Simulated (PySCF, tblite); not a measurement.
# C₅H₉AlBrCl: geometry, infrared bands and NMR shifts

Wanted: the infrared bands and NMR shifts of C₅H₉AlBrCl (`C=C(C)[C@H](C)[Al]([Cl])[Br]`), by calculation.

The runs use tblite 0.8.0 and PySCF 2.14.0, with density-fitted response routines of our own; the level of theory stands in each step. All values are computed, except where a source is named. Atoms count from 0, in the outputs and in this text.

## (1) Starting geometry

17 atoms, charge 0, multiplicity 1; geometry from: force field or distance geometry start.

Bonds of the start (Å): C0–C1 1.33, C1–C2 1.47, C1–C3 1.50, C3–C4 1.51, C3–Al5 1.97, Al5–Cl6 2.22, Al5–Br7 2.38, C0–H8 1.08, C0–H9 1.10, C2–H10 1.11, C2–H11 1.13, C2–H12 1.10, C3–H13 1.11, C4–H14 1.12, C4–H15 1.09, C4–H16 1.12.

## (2) Relaxing the molecule with GFN2-xTB

The job: settings as JSON, then the geometry in Å.

```
{"job": {"kind": "relax", "xc": "GFN2-xTB", "basis": "xTB"}, "charge": 0, "multiplicity": 1}
C     -0.668500     1.100100     1.252900
C     -0.755500     0.356400     0.149600
C     -2.046300    -0.162100    -0.340000
C      0.499800     0.017300    -0.594300
C      0.652700    -1.489200    -0.603900
Al     2.074800     0.855900     0.251100
Cl     2.763400     2.838900    -0.461100
Br     3.369300    -0.379400     1.824100
H      0.284900     1.463500     1.607900
H     -1.566100     1.371200     1.825600
H     -2.893100     0.023000     0.349100
H     -2.262300     0.425900    -1.282300
H     -1.960000    -1.243700    -0.527700
H      0.337100     0.374900    -1.632900
H      0.091800    -1.980900     0.227000
H      0.327400    -1.841500    -1.584100
H      1.743500    -1.718300    -0.470800
```

Started as:

```
$ OMP_NUM_THREADS=1 python probes_run.py task.json out
```

This one command runs all jobs of the session in turn.

Log:

```text
step      E/eV     max force
  0    -682.40891    2.288
  1    -682.66080    1.665
  2    -682.83059    1.335
  3    -682.89689    0.592
  4    -682.92799    0.494
  5    -682.94779    0.402
  6    -682.96103    0.357
  7    -682.96973    0.313
  8    -682.97608    0.241
  9    -682.98003    0.139
 10    -682.98237    0.123
 11    -682.98418    0.114
 12    -682.98624    0.125
 13    -682.98849    0.133
 14    -682.99085    0.126
 15    -682.99330    0.122
 16    -682.99575    0.128
 17    -682.99796    0.141
 18    -682.99976    0.112
 19    -683.00125    0.108
 20    -683.00274    0.096
 21    -683.00442    0.120
 22    -683.00631    0.147
 23    -683.00855    0.131
 24    -683.01129    0.120
 25    -683.01459    0.127
 26    -683.01837    0.142
 27    -683.02255    0.150
 28    -683.02751    0.160
 29    -683.03382    0.249
 30    -683.04077    0.252
 31    -683.04527    0.251
 32    -683.04001    0.431
 33    -683.05110    0.115
 34    -683.05286    0.114
 35    -683.05719    0.150
 36    -683.05873    0.103
 37    -683.06036    0.091
 38    -683.06168    0.083
 39    -683.06354    0.071
 40    -683.06528    0.075
 41    -683.06642    0.078
 42    -683.06721    0.099
 43    -683.06804    0.075
 44    -683.06976    0.097
 45    -683.07133    0.104
 46    -683.07355    0.093
 47    -683.07545    0.093
 48    -683.07730    0.096
 49    -683.07911    0.103
 50    -683.08094    0.105
 51    -683.08196    0.184
 52    -683.08371    0.081
 53    -683.08479    0.062
 54    -683.08547    0.059
 55    -683.08596    0.053
 56    -683.08676    0.059
 57    -683.08762    0.069
 58    -683.08846    0.059
 59    -683.08907    0.062
 60    -683.08961    0.064
 61    -683.09023    0.057
 62    -683.09086    0.062
 63    -683.09139    0.058
 64    -683.09174    0.038
 65    -683.09195    0.031
 66    -683.09208    0.025
 67    -683.09220    0.029
 68    -683.09238    0.039
 69    -683.09263    0.041
 70    -683.09291    0.032
 71    -683.09314    0.034
 72    -683.09332    0.032
 73    -683.09352    0.027
 74    -683.09377    0.030
 75    -683.09403    0.030
 76    -683.09424    0.040
 77    -683.09442    0.042
 78    -683.09467    0.038
 79    -683.09503    0.044
 80    -683.09547    0.047
 81    -683.09589    0.052
 82    -683.09631    0.050
 83    -683.09679    0.046
 84    -683.09736    0.050
 85    -683.09794    0.066
 86    -683.09849    0.073
 87    -683.09905    0.057
 88    -683.09964    0.052
 89    -683.10013    0.055
 90    -683.10052    0.059
 91    -683.10092    0.073
 92    -683.10154    0.072
 93    -683.10249    0.090
 94    -683.10332    0.077
 95    -683.10386    0.056
 96    -683.10428    0.059
 97    -683.10477    0.076
 98    -683.10541    0.088
 99    -683.10595    0.062
100    -683.10632    0.049
101    -683.10664    0.046
102    -683.10712    0.059
103    -683.10774    0.055
104    -683.10823    0.056
105    -683.10850    0.049
106    -683.10880    0.064
107    -683.10913    0.075
108    -683.10966    0.078
109    -683.11013    0.051
110    -683.11055    0.049
111    -683.11088    0.051
112    -683.11116    0.051
113    -683.11134    0.023
114    -683.11142    0.016
115    -683.11146    0.018
116    -683.11150    0.016
117    -683.11156    0.015
118    -683.11165    0.016
119    -683.11176    0.018
120    -683.11187    0.023
121    -683.11199    0.026
122    -683.11215    0.029
123    -683.11240    0.040
124    -683.11278    0.046
125    -683.11320    0.040
126    -683.11351    0.036
127    -683.11375    0.035
128    -683.11400    0.035
129    -683.11430    0.036
130    -683.11455    0.031
131    -683.11468    0.032
132    -683.11475    0.013
133    -683.11478    0.010
134    -683.11481    0.014
135    -683.11484    0.012
136    -683.11487    0.013
137    -683.11489    0.011
138    -683.11491    0.010
```

Relaxation path: (not every step is listed)

```tsv
step	energy from step 0 (eV)	largest force (eV/Å)
0	0.0000	2.2877
1	-0.2519	1.6651
2	-0.4217	1.3354
3	-0.4880	0.5919
4	-0.5191	0.4944
5	-0.5389	0.4022
6	-0.5521	0.3567
7	-0.5608	0.3132
8	-0.5672	0.2411
20	-0.5938	0.0960
32	-0.6311	0.4306
44	-0.6608	0.0971
56	-0.6779	0.0591
68	-0.6835	0.0388
80	-0.6866	0.0466
92	-0.6926	0.0720
104	-0.6993	0.0556
116	-0.7026	0.0159
128	-0.7051	0.0346
133	-0.7059	0.0100
134	-0.7059	0.0141
135	-0.7059	0.0117
136	-0.7060	0.0127
137	-0.7060	0.0110
138	-0.7060	0.0099
```

Close pairs (by a distance rule), those that changed most:

```tsv
bond	before (Å)	after (Å)	change (Å)
Al5–Cl6	2.217	2.027	-0.190
Al5–Br7	2.382	2.268	-0.114
C2–H11	1.132	1.090	-0.042
C3–Al5	1.974	2.015	+0.041
C4–H16	1.123	1.089	-0.033
C4–H14	1.117	1.090	-0.027
C3–C4	1.514	1.541	+0.027
C0–H9	1.099	1.076	-0.023
```

The end geometry stands in the next job.

## (3) Infrared spectrum with GFN2-xTB

The job: settings as JSON, then the geometry in Å.

```
{"job": {"kind": "ir", "xc": "GFN2-xTB", "basis": "xTB"}, "charge": 0, "multiplicity": 1}
C     -0.688276     0.812318     1.343439
C     -0.743488     0.340694     0.108049
C     -2.026875     0.226716    -0.653786
C      0.501224    -0.147460    -0.593682
C      0.738020    -1.638098    -0.283897
Al     1.989105     0.998579     0.136745
Cl     2.013062     3.023899     0.067298
Br     3.797363    -0.094171     0.961328
H      0.271932     0.883151     1.861585
H     -1.551741     1.115115     1.908919
H     -2.876281     0.519831    -0.042674
H     -1.989952     0.866869    -1.534959
H     -2.174031    -0.797170    -0.994797
H      0.330531    -0.062999    -1.675774
H      0.883944    -1.793926     0.784732
H     -0.109581    -2.244623    -0.602964
H      1.628047    -1.996697    -0.799471
```

Log:

```text
mode    cm-1     km/mol
  1      22.2      0.57
  2      49.3      0.19
  3      87.1      4.09
  4      92.7      1.12
  5     109.3      8.31
  6     142.7      0.50
  7     171.0     26.05
  8     191.0      1.30
  9     209.0     12.97
 10     232.3     12.03
 11     288.8      2.83
 12     401.0     24.70
 13     463.4     19.74
 14     527.9      0.75
 15     585.9     96.39
 16     644.2     70.91
 17     683.0      4.54
 18     825.5     11.78
 19     853.5     27.95
 20     935.9      7.51
 21     962.8     12.82
 22    1011.0      7.80
 23    1028.3      6.18
 24    1040.9      4.46
 25    1074.4      1.42
 26    1158.0      6.59
 27    1225.2      2.55
 28    1290.7     12.84
 29    1381.4      0.61
 30    1397.9      5.63
 31    1408.3      2.60
 32    1474.8      4.87
 33    1478.1      4.28
 34    1489.7     10.52
 35    1497.1      9.37
 36    1709.1     19.31
 37    2876.0     18.52
 38    2887.7    197.95
 39    2995.6     57.89
 40    3003.3      8.63
 41    3004.9     31.18
 42    3013.8     22.59
 43    3018.9     19.68
 44    3046.7     29.57
 45    3124.7     32.12
```

The strongest bands and the atoms that carry them (share of the mass-weighted mode):

```tsv
cm⁻¹	km/mol	atoms
586	96.4	Al5 56 %, Cl6 21 %, C3 12 %
644	70.9	Al5 36 %, C3 28 %
854	27.9	H9 46 %, H8 29 %, C0 23 %
2888	197.9	H8 93 %
2996	57.9	H15 80 %
3005	31.2	H14 43 %, H16 21 %, H11 19 %
3047	29.6	H10 93 %
3125	32.1	H9 92 %
```

## (4) Shielding tensors: PBE0/pcSseg-1

The job, as its differences from that of step 3:

```diff
@@ -1,2 +1,2 @@
-{"job": {"kind": "ir", "xc": "GFN2-xTB", "basis": "xTB"}, "charge": 0, "multiplicity": 1}
+{"job": {"kind": "nmr", "xc": "PBE0", "basis": "pcSseg-1"}, "charge": 0, "multiplicity": 1}
 C     -0.688276     0.812318     1.343439
```

Level: GIAO PBE0/pcSseg-1 NMR shielding, non-relativistic, gas phase.

Log:

```text
coarse grid: 68152 points
cycle   1  E = -3471.6538610864  dE = -4.553e-01  |g| = 8.164e-01  |ddm| = 3.834e+00
cycle   2  E = -3471.6510110838  dE =  2.850e-03  |g| = 5.921e-01  |ddm| = 1.067e+00
cycle   3  E = -3471.7211461520  dE = -7.014e-02  |g| = 1.552e-01  |ddm| = 7.122e-01
cycle   4  E = -3471.7269586810  dE = -5.813e-03  |g| = 4.835e-02  |ddm| = 1.877e-01
cycle   5  E = -3471.7274525170  dE = -4.938e-04  |g| = 1.713e-02  |ddm| = 5.494e-02
cycle   6  E = -3471.7275240027  dE = -7.149e-05  |g| = 2.117e-03  |ddm| = 1.513e-02
cycle   7  E = -3471.7275248355  dE = -8.328e-07  |g| = 8.721e-04  |ddm| = 2.573e-03
final grid: 141104 points
cycle   8  E = -3471.7275402080  dE =  4.748e-08  |g| = 1.130e-03  |ddm| = 2.788e-03
cycle   9  E = -3471.7275399307  dE =  2.773e-07  |g| = 1.552e-03  |ddm| = 2.420e-03
cycle  10  E = -3471.7275405178  dE = -5.872e-07  |g| = 1.532e-04  |ddm| = 1.396e-03
cycle  11  E = -3471.7275405236  dE = -5.813e-09  |g| = 1.708e-05  |ddm| = 1.415e-04
cycle  12  E = -3471.7275405237  dE = -7.731e-11  |g| = 7.657e-06  |ddm| = 2.774e-05
converged SCF energy = -3471.7275405237

GIAO shielding tensors (ppm)
atom      isotropic    diamagn.    paramagn.     s11        s22        s33       span
  0 C       67.395     257.216    -189.821    -28.577    104.157    126.606    155.182
  1 C       20.955     264.253    -243.298   -100.702      4.959    158.609    259.310
  2 C      161.757     245.891     -84.134    142.239    156.030    187.002     44.763
  3 C      144.915     250.496    -105.581    122.231    140.446    172.068     49.836
  4 C      162.656     246.846     -84.190    147.024    161.789    179.155     32.131
  5 Al     371.028     795.785    -424.757    334.689    365.799    412.595     77.906
  6 Cl     910.379    1148.815    -238.436    800.210    905.885   1025.040    224.830
  7 Br    2572.399    3124.982    -552.583   2213.772   2647.186   2856.239    642.468
  8 H       27.218      34.012      -6.794     24.004     27.135     30.516      6.512
  9 H       26.503      31.990      -5.487     23.852     25.449     30.208      6.355
 10 H       29.812      29.634       0.178     25.463     28.205     35.766     10.303
 11 H       29.848      29.392       0.456     25.859     28.471     35.213      9.354
 12 H       29.582      29.899      -0.318     25.101     29.104     34.541      9.440
 13 H       30.077      33.460      -3.382     27.659     28.977     33.596      5.937
 14 H       30.527      31.335      -0.809     26.858     30.540     34.181      7.322
 15 H       30.058      30.595      -0.537     24.915     28.885     36.375     11.460
 16 H       30.210      30.077       0.133     25.267     29.392     35.970     10.702
```

Wall time 90 s (1 thread of Arm Neoverse N1, shared host); peak memory 0.94 GiB.

Shifts follow as δ = σ(reference) − σ, with reference shieldings (ppm) from runs at the same level and on the same kind of geometry: 1H TMS 31.72, 13C TMS 186.9, 27Al AlH4- 490.0, 35Cl HCl 950, 79Br HBr 2622. The references are single molecules in the gas phase. Shifts against hydride references such as AlH4− lie on their own scale. Atoms listed in one row are averaged.

```tsv
atoms	environment	σ (ppm)	δ (ppm)
C1	fully substituted alkene carbon	21.0	166.0
C0	terminal =CH2 carbon	67.4	119.5
C3	allylic sp3 CH bonded to Al	144.9	42.0
C2	allylic methyl carbon	161.8	25.2
C4	methyl carbon	162.7	24.3
H9	hydrogen on a terminal =CH2 carbon	26.50	5.21
H8	hydrogen on a terminal =CH2 carbon	27.22	4.50
H10, H11, H12	hydrogen on an allylic methyl carbon	29.75	1.97
H13	hydrogen on an allylic sp3 CH bonded to Al	30.08	1.64
H14, H15, H16	hydrogen on a methyl carbon	30.26	1.45
Al5	aluminium bonded to C, Br, Cl	371.0	118.9
Cl6	chlorine bonded to Al	910	39
Br7	bromine bonded to Al	2572	50
```

Charges from the same density, by scheme (e):

```tsv
atoms	Mulliken	IAO	Hirshfeld	ESP fit
C0	-0.11	-0.34	-0.12	-0.62
C1	-0.38	0.06	0.02	0.15
C2	-0.14	-0.42	-0.11	-0.47
C3	-0.55	-0.44	-0.15	0.14
C4	-0.19	-0.40	-0.12	-0.27
Al5	0.99	0.86	0.47	0.42
Cl6	-0.32	-0.32	-0.18	-0.23
Br7	-0.38	-0.29	-0.17	-0.21
```

Mayer bond orders: C0–C1 1.94, C1–C2 1.06, C1–C3 0.98, C3–C4 1.01, C3–Al5 0.83, Al5–Cl6 1.06, Al5–Br7 0.96.

## (5) Summary of results

```
                                                              quantity                               value
                             strongest single infrared mode (GFN2-xTB)               2888 cm⁻¹, 198 km/mol
                                          zero-point energy (GFN2-xTB)                       78.8 kcal/mol
                                13C shifts against TMS (PBE0/pcSseg-1)  166.0, 119.5, 42.0, 25.2, 24.3 ppm
1H shifts against TMS (PBE0/pcSseg-1, means over atoms taken as alike)    5.21, 4.50, 1.97, 1.64, 1.45 ppm
                             27Al shifts against AlH4- (PBE0/pcSseg-1)                           118.9 ppm
                               35Cl shifts against HCl (PBE0/pcSseg-1)                              39 ppm
                               79Br shifts against HBr (PBE0/pcSseg-1)                              50 ppm
```

**Reading.** The optimisation took 138 steps and gained 0.706 eV; among the close pairs (by a distance rule), Al5–Cl6 changed most, from 2.217 to 2.027 Å. All 45 modes are real, so the xTB geometry is a minimum. The strongest single mode, at 2888 cm⁻¹, moves mainly H8. GFN2-xTB is a fitted tight-binding method: band positions and strengths are rough. Its intensities can rank the bands wrongly. At PBE0/pcSseg-1: Shielding is most anisotropic at Br7 (span 642 ppm, paramagnetic term -553 ppm). Spin-orbit coupling is left out, which matters for shieldings and couplings at and beside the heavy atoms.
